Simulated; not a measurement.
# Ta8C5S8: the cost of one run

Method: DFT PBE, plane waves, PAW, scalar-relativistic, collinear spin.

**1. The structure to begin with**

The cell holds 21 atoms (C5S8Ta8): a = 6.574 Å, b = 5.693 Å, c = 8.824 Å, α = 90.00°, β = 90.00°, γ = 90.00°.

As a file:

```xyz
21
Lattice="-3.2868 -5.6928 0.0000 4.9301 -2.8464 0.0000 0.0000 0.0000 8.8237" Properties=species:S:1:pos:R:3 pbc="T T T"
Ta    1.6434   -4.7440    7.6398
Ta    0.0000   -3.7952    1.1839
C     0.0000   -5.6928    0.0000
S     0.0000   -3.7952    6.0365
S     1.6434   -4.7440    2.7872
Ta    0.0000   -1.8976    7.6398
Ta    3.2868   -3.7952    1.1839
C    -1.6434   -2.8464    0.0000
S     3.2868   -3.7952    6.0365
S     0.0000   -1.8976    2.7872
Ta    3.2868   -1.8976    7.6398
Ta    1.6434   -0.9488    1.1839
C     1.6434   -2.8464    0.0000
S     1.6434   -0.9488    6.0365
S     3.2868   -1.8976    2.7872
Ta   -1.6434   -4.7440    7.6398
Ta    1.6434   -6.6417    1.1839
C     0.0000    0.0000    0.0000
S     1.6434   -6.6417    6.0365
S    -1.6434   -4.7440    2.7872
C    -1.6709   -4.6871    4.9746
```

**2. Preparing the start**

The input, input.yaml:

```yaml
accuracy: low
crystal:
  lattice:
    - [-3.286765, -5.692843, 0.0]
    - [4.930147, -2.846422, 0.0]
    - [0.0, 0.0, 8.823695]
  atoms:
    - { symbol: Ta, position: [0.5, 0.6666667, 0.8658251] }
    - { symbol: Ta, position: [0.5, 0.3333333, 0.1341749] }
    - { symbol: C, position: [0.75, 0.5, 0.0] }
    - { symbol: S, position: [0.5, 0.3333333, 0.6841193] }
    - { symbol: S, position: [0.5, 0.6666667, 0.3158807] }
    - { symbol: Ta, position: [0.25, 0.1666667, 0.8658251] }
    - { symbol: Ta, position: [0.25, 0.8333333, 0.1341749] }
    - { symbol: C, position: [0.5, 0.0, 0.0] }
    - { symbol: S, position: [0.25, 0.8333333, 0.6841193] }
    - { symbol: S, position: [0.25, 0.1666667, 0.3158807] }
    - { symbol: Ta, position: [0.0, 0.6666667, 0.8658251] }
    - { symbol: Ta, position: [0.0, 0.3333333, 0.1341749] }
    - { symbol: C, position: [0.25, 0.5, 0.0] }
    - { symbol: S, position: [0.0, 0.3333333, 0.6841193] }
    - { symbol: S, position: [0.0, 0.6666667, 0.3158807] }
    - { symbol: Ta, position: [0.75, 0.1666667, 0.8658251] }
    - { symbol: Ta, position: [0.75, 0.8333333, 0.1341749] }
    - { symbol: C, position: [0.0, 0.0, 0.0] }
    - { symbol: S, position: [0.75, 0.8333333, 0.6841193] }
    - { symbol: S, position: [0.75, 0.1666667, 0.3158807] }
    - { symbol: C, position: [0.7445896, 0.1574871, 0.563775], spin: 1.0 }
magnetization:
  spin_polarized: true
basis:
  ecutwfc: 420.0
kpoints:
  mp_grid: { grid: [2, 2, 1] }
hamiltonian:
  xc: pbe
scf:
  occupations: { method: fermi_dirac, width: 0.05 }
  lower_state_search: "off"
relax:
  f_tol: 0.08
  max_steps: 25
  adjacent_minimum: "off"
```

The run is started by

```bash
$ dft run input.yaml --threads 2 --pin off --max-ram 5120MiB --backend cpu --events-out ev --progress --plain --runs-dir out
```

What time and memory should one allow on 2 threads of AMD EPYC 9B45 (Zen 5), shared host?

About 24 s, with a peak of 0.92 GiB.
